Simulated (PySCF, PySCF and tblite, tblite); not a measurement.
**C₇H₇N: conformers and averaged spectra**

Aim: find the conformers of C₇H₇N (`C=Cc1ccccn1`), weigh them, and average their properties.

Programs: PySCF 2.14.0 with density-fitted response routines of our own, and tblite 0.8.0. All values are computed, except where a source is named. Atoms count from 0 throughout.

## 1. The starting structure

15 atoms, charge 0, multiplicity 1; geometry from: MMFF94s geometry.

Bonds of the start (Å): C0–C1 1.33, C0–H8 1.09, C0–H9 1.10, C1–C2 1.48, C1–H10 1.09, C2–C3 1.38, C2–N7 1.36, C3–C4 1.39, C3–H11 1.09, C4–C5 1.38, C4–H12 1.08, C5–C6 1.38, C5–H13 1.09, C6–H14 1.09, C6–N7 1.35.

## 2. GFN2-xTB relaxation, conformer 1

What the job is given:

```
{"job": {"xc": "GFN2-xTB", "basis": "xTB", "kind": "relax"}, "charge": 0, "multiplicity": 1}
C     -2.685500     0.565900     0.600800
C     -1.875100    -0.321700     0.029100
C     -0.411200    -0.140300    -0.115600
C      0.349600    -1.121300    -0.727000
C      1.720800    -0.927100    -0.848900
C      2.278600     0.257000    -0.396500
C      1.446500     1.195100     0.186100
N      0.120000     1.026100     0.340700
H     -2.322200     1.513200     0.987400
H     -3.760600     0.369000     0.693500
H     -2.283600    -1.262000    -0.333500
H     -0.102800    -2.052100    -1.074400
H      2.339400    -1.683200    -1.310700
H      3.351000     0.447200    -0.488100
H      1.830800     2.142000     0.569800
```

On the command line:

```sh
$ OMP_NUM_THREADS=1 python ens_run.py task.json out
```

This one command runs the whole study; its stages follow in the order run.

Log:

```text
step      E/eV     max force
  0    -583.07923    1.546
  1    -583.12860    0.649
  2    -583.14245    0.311
  3    -583.14885    0.182
  4    -583.15151    0.151
  5    -583.15338    0.118
  6    -583.15459    0.095
  7    -583.15549    0.068
  8    -583.15610    0.058
  9    -583.15650    0.048
 10    -583.15679    0.042
 11    -583.15703    0.047
 12    -583.15724    0.040
 13    -583.15744    0.038
 14    -583.15744    0.038
 15    -583.15753    0.035
 16    -583.15770    0.029
 17    -583.15776    0.026
 18    -583.15793    0.037
 19    -583.15804    0.028
 20    -583.15814    0.027
 21    -583.15825    0.039
 22    -583.15839    0.039
 23    -583.15854    0.038
 24    -583.15869    0.034
 25    -583.15882    0.031
 26    -583.15893    0.027
 27    -583.15902    0.024
 28    -583.15907    0.018
 29    -583.15909    0.013
 30    -583.15910    0.008
 31    -583.15911    0.007
 32    -583.15911    0.006
 33    -583.15912    0.006
 34    -583.15912    0.005
 35    -583.15912    0.004
 36    -583.15912    0.002
```

The energy fell by 0.080 eV, and the atoms moved 0.04 Å (root mean square).

GFN2-xTB relaxation, conformer 2:

What the job is given:

```
{"job": {"xc": "GFN2-xTB", "basis": "xTB", "kind": "relax"}, "charge": 0, "multiplicity": 1}
C     -2.801700    -0.111500    -0.055800
C     -1.719700    -0.845600     0.150400
C     -0.315500    -0.383700     0.211200
C      0.032500     0.960600     0.378200
C      1.384300     1.286400     0.444400
C      2.335000     0.286800     0.311700
C      1.900400    -1.010600     0.146400
N      0.602600    -1.362100     0.103700
H     -2.772600     0.957700    -0.225500
H     -3.792200    -0.582100    -0.074200
H     -1.826700    -1.925700     0.296400
H     -0.718000     1.727000     0.497100
H      1.682800     2.323600     0.584400
H      3.403700     0.513300     0.346700
H      2.600700    -1.826300     0.055000
```

Log:

```text
step      E/eV     max force
  0    -583.08069    1.344
  1    -583.11209    0.664
  2    -583.12227    0.186
  3    -583.12656    0.175
  4    -583.12883    0.181
  5    -583.13016    0.108
  6    -583.13166    0.108
  7    -583.13290    0.102
  8    -583.13372    0.077
  9    -583.13431    0.071
 10    -583.13468    0.057
 11    -583.13490    0.040
 12    -583.13506    0.033
 13    -583.13506    0.033
 14    -583.13514    0.028
 15    -583.13529    0.028
 16    -583.13535    0.025
 17    -583.13553    0.032
 18    -583.13567    0.035
 19    -583.13579    0.035
 20    -583.13589    0.030
 21    -583.13598    0.033
 22    -583.13608    0.027
 23    -583.13620    0.036
 24    -583.13637    0.037
 25    -583.13655    0.033
 26    -583.13667    0.023
 27    -583.13672    0.015
 28    -583.13675    0.017
 29    -583.13680    0.018
 30    -583.13685    0.024
 31    -583.13690    0.019
 32    -583.13695    0.018
 33    -583.13700    0.020
 34    -583.13706    0.027
 35    -583.13713    0.027
 36    -583.13720    0.024
 37    -583.13726    0.021
 38    -583.13731    0.019
 39    -583.13736    0.025
 40    -583.13741    0.023
 41    -583.13746    0.019
 42    -583.13751    0.020
 43    -583.13756    0.019
 44    -583.13763    0.027
 45    -583.13771    0.033
 46    -583.13780    0.029
 47    -583.13788    0.024
 48    -583.13796    0.026
 49    -583.13804    0.027
 50    -583.13814    0.035
 51    -583.13824    0.034
 52    -583.13834    0.023
 53    -583.13843    0.026
 54    -583.13853    0.029
 55    -583.13864    0.023
 56    -583.13874    0.023
 57    -583.13881    0.025
 58    -583.13888    0.023
 59    -583.13896    0.023
 60    -583.13904    0.025
 61    -583.13909    0.024
 62    -583.13914    0.016
 63    -583.13918    0.015
 64    -583.13923    0.017
 65    -583.13928    0.020
 66    -583.13935    0.026
 67    -583.13945    0.029
 68    -583.13960    0.037
 69    -583.13979    0.041
 70    -583.13996    0.030
 71    -583.14005    0.019
 72    -583.14010    0.018
 73    -583.14013    0.019
 74    -583.14016    0.020
 75    -583.14019    0.011
 76    -583.14020    0.009
 77    -583.14021    0.008
 78    -583.14023    0.007
 79    -583.14023    0.005
 80    -583.14024    0.004
```

Gain 0.060 eV; displacement 0.16 Å root mean square.

## 3. Shieldings, conformer 1: WP04/pcSseg-1 in chloroform

What the job is given:

```
{"job": {"xc": "WP04", "basis": "pcSseg-1", "solvent": "chloroform", "kind": "nmr", "pop": true}, "charge": 0, "multiplicity": 1}
C     -2.660285     0.573345     0.599111
C     -1.864658    -0.327199     0.036178
C     -0.426271    -0.141352    -0.121028
C      0.356067    -1.132804    -0.720650
C      1.716760    -0.926197    -0.854456
C      2.261095     0.260550    -0.388442
C      1.403129     1.184955     0.191925
N      0.106804     0.997062     0.323748
H     -2.254599     1.499024     0.969017
H     -3.719696     0.414319     0.704348
H     -2.257995    -1.262728    -0.340164
H     -0.102191    -2.045517    -1.071889
H      2.343795    -1.676984    -1.314832
H      3.317463     0.463373    -0.471979
H      1.776168     2.128142     0.572023
```

Log:

```text
coarse grid: 13008 points
cycle   1  E = -333.4030901520  dE =  1.197e+00  |g| = 6.258e-01  |ddm| = 3.880e+00
cycle   2  E = -333.3695968302  dE =  3.349e-02  |g| = 7.458e-01  |ddm| = 1.402e+00
cycle   3  E = -333.4971646203  dE = -1.276e-01  |g| = 1.794e-01  |ddm| = 8.273e-01
cycle   4  E = -333.5038540041  dE = -6.689e-03  |g| = 3.976e-02  |ddm| = 1.619e-01
cycle   5  E = -333.5041552718  dE = -3.013e-04  |g| = 1.753e-02  |ddm| = 5.033e-02
cycle   6  E = -333.5042339277  dE = -7.866e-05  |g| = 5.097e-03  |ddm| = 1.911e-02
cycle   7  E = -333.5042405842  dE = -6.657e-06  |g| = 1.151e-03  |ddm| = 4.809e-03
final grid: 127056 points
cycle   8  E = -333.5750719081  dE = -5.527e-05  |g| = 7.599e-03  |ddm| = 5.108e-02
cycle   9  E = -333.5750673896  dE =  4.518e-06  |g| = 8.837e-03  |ddm| = 1.600e-02
cycle  10  E = -333.5750862001  dE = -1.881e-05  |g| = 2.244e-03  |ddm| = 9.195e-03
cycle  11  E = -333.5750874029  dE = -1.203e-06  |g| = 3.073e-04  |ddm| = 1.946e-03
cycle  12  E = -333.5750874208  dE = -1.789e-08  |g| = 1.551e-04  |ddm| = 3.597e-04
cycle  13  E = -333.5750874268  dE = -6.011e-09  |g| = 3.315e-05  |ddm| = 1.467e-04
cycle  14  E = -333.5750874271  dE = -2.607e-10  |g| = 1.140e-05  |ddm| = 3.511e-05
converged SCF energy = -333.5750874271

GIAO shielding tensors (ppm)
atom      isotropic    diamagn.    paramagn.     s11        s22        s33       span
  0 C       49.375     253.970    -204.594    -63.899     48.605    163.419    227.317
  1 C       33.717     254.311    -220.594    -78.163     47.620    131.694    209.857
  2 C       14.004     255.147    -241.143    -83.615    -11.525    137.152    220.767
  3 C       46.232     256.029    -209.797    -56.395     38.305    156.786    213.180
  4 C       31.479     252.814    -221.335    -84.049     10.438    168.049    252.097
  5 C       47.670     257.516    -209.846    -63.110     39.658    166.461    229.571
  6 C       19.948     251.644    -231.697    -89.864     15.229    134.479    224.342
  7 N      -76.849     334.284    -411.133   -359.169   -159.115    287.737    646.906
  8 H       25.000      32.506      -7.506     22.593     23.485     28.923      6.330
  9 H       26.327      27.334      -1.007     24.280     25.550     29.151      4.870
 10 H       25.296      32.097      -6.801     23.192     23.514     29.182      5.990
 11 H       24.826      33.593      -8.767     21.684     23.947     28.848      7.164
 12 H       24.188      30.278      -6.089     21.337     23.871     27.357      6.020
 13 H       24.813      30.363      -5.550     22.376     24.291     27.773      5.397
 14 H       23.365      30.680      -7.316     19.391     23.620     27.083      7.692
```

It took 21 s on 1 thread of Intel Xeon 6975P-C, shared host; peak memory 0.87 GiB.

In short: HOMO -7.99 eV, LUMO -3.40 eV; dipole 2.44 D.

Orbitals, density, ELF and potential are computed afterwards from the orbital file.

Frontier orbitals at WP04/pcSseg-1, with the share of their density that lies nearest to each atom:

```
orbital  energy (eV)                                                  lies on
   HOMO        -7.99             C0 23 %; C1, C3, C5 about 14 % each; C2 11 %
   LUMO        -3.40  C0, C2 about 16 % each; N7 14 %; C4, C5 about 12 % each
```

ELF in a plane through or near 15 of the atoms.

Values, 10 rows by 14 columns:
```
0.00 0.00 0.00 0.00 0.00 0.00 0.00 0.00 0.00 0.00 0.00 0.00 0.00 0.00
0.00 0.00 0.00 0.00 0.00 0.00 0.00 0.00 0.00 0.00 0.00 0.00 0.00 0.00
0.00 0.00 0.00 0.09 0.54 0.01 0.94 0.98 0.00 0.29 0.01 0.00 0.00 0.00
0.00 0.00 0.00 0.97 1.00 0.33 0.80 0.84 0.20 1.00 0.63 0.00 0.00 0.00
0.00 0.00 0.00 0.03 0.59 0.15 0.39 0.77 0.73 0.54 0.08 0.68 0.05 0.00
0.00 0.00 0.21 0.98 0.43 0.50 0.06 0.47 0.61 0.85 0.30 1.00 0.78 0.00
0.00 0.00 0.18 0.98 0.39 0.26 0.72 0.70 0.46 0.99 0.93 0.12 0.01 0.00
0.00 0.00 0.00 0.00 0.12 1.00 0.65 0.58 0.22 0.75 0.81 0.00 0.00 0.00
0.00 0.00 0.00 0.00 0.05 0.96 0.36 0.00 0.00 0.00 0.00 0.00 0.00 0.00
0.00 0.00 0.00 0.00 0.00 0.00 0.00 0.00 0.00 0.00 0.00 0.00 0.00 0.00
```
The map spans 12.9 Å across and 10.1 Å up, centred on the molecule. Atoms in the plane (x, y in Å): C0 (2.8, -0.4), C1 (1.8, 0.5), C2 (0.4, 0.2), C3 (-0.5, 1.2), C4 (-1.9, 0.9), C5 (-2.2, -0.4), C6 (-1.2, -1.4), N7 (0.0, -1.1), H8 (2.5, -1.5), H9 (3.8, -0.2), H10 (2.1, 1.5), H11 (-0.2, 2.2), H12 (-2.6, 1.7), H13 (-3.3, -0.7), H14 (-1.5, -2.5).

On the surface of density 0.002 e/bohr³ the electrostatic potential runs from -1.74 V near N7 to 1.17 V near H12.

## 4. Single-point energy, conformer 1: PBE0/def2-SVP in chloroform

Changed since step 3:

```diff
@@ -1,2 +1,2 @@
-{"job": {"xc": "WP04", "basis": "pcSseg-1", "solvent": "chloroform", "kind": "nmr", "pop": true}, "charge": 0, "multiplicity": 1}
+{"job": {"xc": "PBE0", "basis": "def2-SVP", "solvent": "chloroform", "kind": "sp"}, "charge": 0, "multiplicity": 1}
 C     -2.660285     0.573345     0.599111
```

Log:

```text
coarse grid: 13008 points
cycle   1  E = -324.9902700420  dE =  1.323e+00  |g| = 3.398e-01  |ddm| = 4.539e+00
cycle   2  E = -324.9937140357  dE = -3.444e-03  |g| = 3.462e-01  |ddm| = 8.067e-01
cycle   3  E = -325.0215841377  dE = -2.787e-02  |g| = 6.887e-02  |ddm| = 3.676e-01
cycle   4  E = -325.0224623818  dE = -8.782e-04  |g| = 2.952e-02  |ddm| = 8.344e-02
cycle   5  E = -325.0226616098  dE = -1.992e-04  |g| = 7.446e-03  |ddm| = 3.675e-02
cycle   6  E = -325.0226756221  dE = -1.401e-05  |g| = 2.229e-03  |ddm| = 1.025e-02
cycle   7  E = -325.0226769208  dE = -1.299e-06  |g| = 4.472e-04  |ddm| = 2.656e-03
final grid: 127056 points
cycle   8  E = -325.0679765299  dE = -2.989e-05  |g| = 6.338e-03  |ddm| = 3.363e-02
cycle   9  E = -325.0679779381  dE = -1.408e-06  |g| = 6.175e-03  |ddm| = 1.463e-02
cycle  10  E = -325.0679875287  dE = -9.591e-06  |g| = 1.227e-03  |ddm| = 7.330e-03
cycle  11  E = -325.0679878795  dE = -3.507e-07  |g| = 1.968e-04  |ddm| = 1.334e-03
cycle  12  E = -325.0679878878  dE = -8.375e-09  |g| = 5.967e-05  |ddm| = 2.438e-04
cycle  13  E = -325.0679878886  dE = -7.558e-10  |g| = 2.175e-05  |ddm| = 7.979e-05
converged SCF energy = -325.0679878886
```

It took 5.8 s on 1 thread of Intel Xeon 6975P-C, shared host; peak memory 0.72 GiB.

This run: HOMO -6.83 eV, LUMO -1.25 eV; dipole 2.36 D.

## 5. Shieldings, conformer 2: WP04/pcSseg-1 in chloroform

What the job is given:

```
{"job": {"xc": "WP04", "basis": "pcSseg-1", "solvent": "chloroform", "kind": "nmr", "pop": false}, "charge": 0, "multiplicity": 1}
C     -2.792261    -0.112213     0.058857
C     -1.695605    -0.859344     0.059145
C     -0.319546    -0.385214     0.165714
C      0.034745     0.961146     0.290364
C      1.372681     1.296183     0.384268
C      2.323397     0.287178     0.350849
C      1.875869    -1.019956     0.224266
N      0.603376    -1.348268     0.135569
H     -2.769417     0.961539     0.140833
H     -3.769965    -0.555081    -0.024876
H     -1.767393    -1.935250    -0.025649
H     -0.722318     1.728548     0.313841
H      1.672184     2.330233     0.483396
H      3.377380     0.507017     0.420208
H      2.572459    -1.848528     0.193031
```

Log:

```text
coarse grid: 13008 points
cycle   1  E = -333.4046699937  dE =  1.194e+00  |g| = 6.189e-01  |ddm| = 3.903e+00
cycle   2  E = -333.3782506366  dE =  2.642e-02  |g| = 7.202e-01  |ddm| = 1.362e+00
cycle   3  E = -333.4980455310  dE = -1.198e-01  |g| = 1.630e-01  |ddm| = 7.486e-01
cycle   4  E = -333.5033854849  dE = -5.340e-03  |g| = 4.013e-02  |ddm| = 1.374e-01
cycle   5  E = -333.5036892891  dE = -3.038e-04  |g| = 1.730e-02  |ddm| = 4.912e-02
cycle   6  E = -333.5037651166  dE = -7.583e-05  |g| = 5.377e-03  |ddm| = 1.933e-02
cycle   7  E = -333.5037723826  dE = -7.266e-06  |g| = 1.330e-03  |ddm| = 5.033e-03
final grid: 127056 points
cycle   8  E = -333.5743051112  dE = -7.075e-05  |g| = 7.636e-03  |ddm| = 5.992e-02
cycle   9  E = -333.5742998811  dE =  5.230e-06  |g| = 8.942e-03  |ddm| = 1.639e-02
cycle  10  E = -333.5743196310  dE = -1.975e-05  |g| = 2.285e-03  |ddm| = 9.209e-03
cycle  11  E = -333.5743209294  dE = -1.298e-06  |g| = 3.285e-04  |ddm| = 1.864e-03
cycle  12  E = -333.5743209483  dE = -1.893e-08  |g| = 1.824e-04  |ddm| = 3.996e-04
cycle  13  E = -333.5743209569  dE = -8.632e-09  |g| = 3.902e-05  |ddm| = 1.825e-04
cycle  14  E = -333.5743209573  dE = -3.281e-10  |g| = 1.794e-05  |ddm| = 4.187e-05
converged SCF energy = -333.5743209573

GIAO shielding tensors (ppm)
atom      isotropic    diamagn.    paramagn.     s11        s22        s33       span
  0 C       52.413     256.784    -204.371    -61.471     57.396    161.315    222.787
  1 C       29.238     251.731    -222.493    -80.815     43.663    124.866    205.681
  2 C       13.148     255.834    -242.686    -85.120    -10.765    135.329    220.449
  3 C       50.963     257.174    -206.211    -57.609     38.932    171.567    229.176
  4 C       32.388     252.985    -220.597    -83.141     11.198    169.107    252.248
  5 C       47.629     257.499    -209.870    -62.874     38.937    166.824    229.698
  6 C       20.029     251.429    -231.400    -90.535     16.060    134.561    225.097
  7 N      -91.913     333.252    -425.165   -376.741   -161.048    262.050    638.790
  8 H       25.780      33.692      -7.912     23.867     23.965     29.508      5.641
  9 H       26.255      27.462      -1.207     24.425     25.170     29.170      4.744
 10 H       25.086      31.047      -5.961     22.888     23.557     28.814      5.926
 11 H       24.170      35.314     -11.144     20.315     23.093     29.102      8.787
 12 H       24.167      31.032      -6.865     21.158     23.888     27.456      6.297
 13 H       24.820      30.231      -5.411     22.375     24.294     27.791      5.415
 14 H       23.405      29.701      -6.296     19.646     23.490     27.079      7.433
```

Run time: 15 s. Hardware: 1 thread of Intel Xeon 6975P-C, shared host; peak memory 0.91 GiB.

Key values: HOMO -8.04 eV, LUMO -3.38 eV; dipole 2.70 D.

## 6. Single-point energy, conformer 2: PBE0/def2-SVP in chloroform

Changed since step 5:

```diff
@@ -1,2 +1,2 @@
-{"job": {"xc": "WP04", "basis": "pcSseg-1", "solvent": "chloroform", "kind": "nmr", "pop": false}, "charge": 0, "multiplicity": 1}
+{"job": {"xc": "PBE0", "basis": "def2-SVP", "solvent": "chloroform", "kind": "sp"}, "charge": 0, "multiplicity": 1}
 C     -2.792261    -0.112213     0.058857
```

Log:

```text
coarse grid: 13008 points
cycle   1  E = -324.9897628902  dE =  1.321e+00  |g| = 3.344e-01  |ddm| = 4.524e+00
cycle   2  E = -324.9945975139  dE = -4.835e-03  |g| = 3.319e-01  |ddm| = 7.591e-01
cycle   3  E = -325.0202055424  dE = -2.561e-02  |g| = 6.104e-02  |ddm| = 3.340e-01
cycle   4  E = -325.0208710586  dE = -6.655e-04  |g| = 2.763e-02  |ddm| = 7.151e-02
cycle   5  E = -325.0210451770  dE = -1.741e-04  |g| = 6.456e-03  |ddm| = 3.189e-02
cycle   6  E = -325.0210551119  dE = -9.935e-06  |g| = 2.347e-03  |ddm| = 9.210e-03
final grid: 127056 points
cycle   7  E = -325.0664229393  dE = -3.500e-05  |g| = 6.704e-03  |ddm| = 4.266e-02
cycle   8  E = -325.0664207478  dE =  2.192e-06  |g| = 7.379e-03  |ddm| = 1.516e-02
cycle   9  E = -325.0664352952  dE = -1.455e-05  |g| = 1.384e-03  |ddm| = 8.191e-03
cycle  10  E = -325.0664358208  dE = -5.255e-07  |g| = 2.218e-04  |ddm| = 1.714e-03
cycle  11  E = -325.0664358298  dE = -9.065e-09  |g| = 1.213e-04  |ddm| = 2.981e-04
cycle  12  E = -325.0664358329  dE = -3.107e-09  |g| = 1.600e-05  |ddm| = 1.132e-04
cycle  13  E = -325.0664358330  dE = -4.684e-11  |g| = 8.606e-06  |ddm| = 2.806e-05
converged SCF energy = -325.0664358330
```

It took 5.8 s on 1 thread of Intel Xeon 6975P-C, shared host; peak memory 0.73 GiB.

Key values: HOMO -6.87 eV, LUMO -1.24 eV; dipole 2.55 D.

## 7. Couplings, conformer 1: B3LYP/6-31G*+pcJ-1

What the job is given:

```
{"job": {"xc": "B3LYP", "basis": {"default": "6-31G*", "H": "pcJ-1"}, "nuclei": ["H", "F", "P", "Si", "B"], "kind": "j"}, "charge": 0, "multiplicity": 1}
C     -2.660285     0.573345     0.599111
C     -1.864658    -0.327199     0.036178
C     -0.426271    -0.141352    -0.121028
C      0.356067    -1.132804    -0.720650
C      1.716760    -0.926197    -0.854456
C      2.261095     0.260550    -0.388442
C      1.403129     1.184955     0.191925
N      0.106804     0.997062     0.323748
H     -2.254599     1.499024     0.969017
H     -3.719696     0.414319     0.704348
H     -2.257995    -1.262728    -0.340164
H     -0.102191    -2.045517    -1.071889
H      2.343795    -1.676984    -1.314832
H      3.317463     0.463373    -0.471979
H      1.776168     2.128142     0.572023
```

Log:

```text
coarse grid: 13008 points
cycle   1  E = -325.7017322134  dE =  1.342e+00  |g| = 4.371e-01  |ddm| = 3.932e+00
cycle   2  E = -325.6945821790  dE =  7.150e-03  |g| = 4.889e-01  |ddm| = 1.030e+00
cycle   3  E = -325.7522285456  dE = -5.765e-02  |g| = 1.159e-01  |ddm| = 5.700e-01
cycle   4  E = -325.7549895607  dE = -2.761e-03  |g| = 3.849e-02  |ddm| = 1.309e-01
cycle   5  E = -325.7553280903  dE = -3.385e-04  |g| = 1.309e-02  |ddm| = 5.048e-02
cycle   6  E = -325.7553743286  dE = -4.624e-05  |g| = 3.446e-03  |ddm| = 1.589e-02
cycle   7  E = -325.7553773588  dE = -3.030e-06  |g| = 7.368e-04  |ddm| = 3.651e-03
final grid: 127056 points
cycle   8  E = -325.6913442362  dE = -3.267e-05  |g| = 6.074e-03  |ddm| = 2.556e-02
cycle   9  E = -325.6913423576  dE =  1.879e-06  |g| = 6.764e-03  |ddm| = 1.449e-02
cycle  10  E = -325.6913539382  dE = -1.158e-05  |g| = 1.633e-03  |ddm| = 8.334e-03
cycle  11  E = -325.6913545982  dE = -6.599e-07  |g| = 2.434e-04  |ddm| = 1.678e-03
cycle  12  E = -325.6913546101  dE = -1.195e-08  |g| = 1.124e-04  |ddm| = 3.117e-04
cycle  13  E = -325.6913546134  dE = -3.300e-09  |g| = 2.627e-05  |ddm| = 1.288e-04
cycle  14  E = -325.6913546136  dE = -1.791e-10  |g| = 9.012e-06  |ddm| = 3.264e-05
converged SCF energy = -325.6913546136

Indirect spin-spin couplings (Hz)
  i      j    bonds     total        FC       PSO       DSO        SD
  8 H    9 H    2      0.625     1.380     2.825    -3.580         -
  8 H   10 H    3     16.379    17.978     1.650    -3.249         -
  8 H   12 H    6     -0.487    -0.119     0.669    -1.037         -
  9 H   10 H    3     11.365    11.870     0.193    -0.698         -
  9 H   11 H    5      0.196     0.439     0.579    -0.822         -
  9 H   12 H    6     -0.299     0.029     0.620    -0.948         -
  9 H   14 H    6     -0.437    -0.123     0.653    -0.968         -
 10 H   11 H    4      0.321    -0.336    -1.142     1.799         -
 10 H   12 H    5     -0.188     0.044     0.568    -0.800         -
 10 H   13 H    6     -0.622    -0.219     0.793    -1.196         -
 11 H   12 H    3      8.606     8.827     0.206    -0.428         -
 11 H   13 H    4      0.226     0.901     1.224    -1.899         -
 11 H   14 H    5      0.289     0.979     1.269    -1.959         -
 12 H   13 H    3      8.326     8.581     0.284    -0.538         -
 12 H   14 H    4      1.065     1.736     1.262    -1.933         -
 13 H   14 H    3      5.288     5.472     0.304    -0.488         -
```

Run time: 16 s. Hardware: 1 thread of Intel Xeon 6975P-C, shared host; peak memory 0.9 GiB.

Key values: HOMO -6.31 eV, LUMO -1.10 eV; dipole 1.79 D.

(Continued in part 2 of 2.)
